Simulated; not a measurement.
# MnV: the cost of one run

Computed with an electronic-structure code (DFT PBE, scalar-relativistic, plane waves, PAW, unless a step's input says otherwise).

1 further run of the same task is left out (set aside as unsound or not needed).

### Step 1. Starting point

It takes space group Pm-3m (No. 221, cubic). Conventional cell: a = 3.005 Å, b = 3.005 Å, c = 3.005 Å, α = 90.00°, β = 90.00°, γ = 90.00°. V (site symmetry m-3m) is surrounded by 8 Ru at 2.60 Å. Around Ru (site symmetry m-3m) lie 8 V at 2.60 Å.

As a file:

```cif
data_structure
_symmetry_space_group_name_H-M 'Pm-3m'
_symmetry_Int_Tables_number 221
_cell_length_a 3.0048
_cell_length_b 3.0048
_cell_length_c 3.0048
_cell_angle_alpha 90.000
_cell_angle_beta 90.000
_cell_angle_gamma 90.000
_cell_volume 27.13
loop_
_atom_site_label
_atom_site_type_symbol
_atom_site_symmetry_multiplicity
_atom_site_Wyckoff_symbol
_atom_site_fract_x
_atom_site_fract_y
_atom_site_fract_z
_atom_site_occupancy
V1 V 1 b 0.50000 0.50000 0.50000 1
Ru1 Ru 1 a 0.00000 0.00000 0.00000 1
```

This cell was relaxed beforehand with the same method: volume 13.56 Å³/atom, gap on the mesh none (metal).

### Step 2. Swap Ru → Mn

MnV starts from the relaxed positions of VRu, with all lengths scaled by 0.984, a guess from tabulated radii. Atoms that may carry a moment start with parallel spins.

### Step 3. Probe: one point at the start (MnV)

input.yaml reads:

```yaml
crystal:
  lattice:
    - [2.9563531688, 0.0, 0.0]
    - [0.0, 2.9563531688, 0.0]
    - [0.0, 0.0, 2.9566267732]
  atoms:
    - { symbol: V, position: [0.5, 0.5, 0.5], spin: 2.0 }
    - { symbol: Mn, position: [0.0, 0.0, 0.0], spin: 4.0 }
basis:
  ecutwfc: 420
kpoints:
  mp_grid: { grid: [6, 6, 6] }
hamiltonian:
  xc: pbe
scf:
  occupations: { method: gaussian, width: 0.1 }
  lower_state_search: "off"
output:
  forces: true
  stress: true
  eigenvalues: true
  populations: true
magnetization:
  spin_polarized: true
```

**Question.** How long does this run take on 1 thread of an Arm CPU, shared host, and how much memory does it need?

About 7.8 s, with a peak of 0.31 GiB.
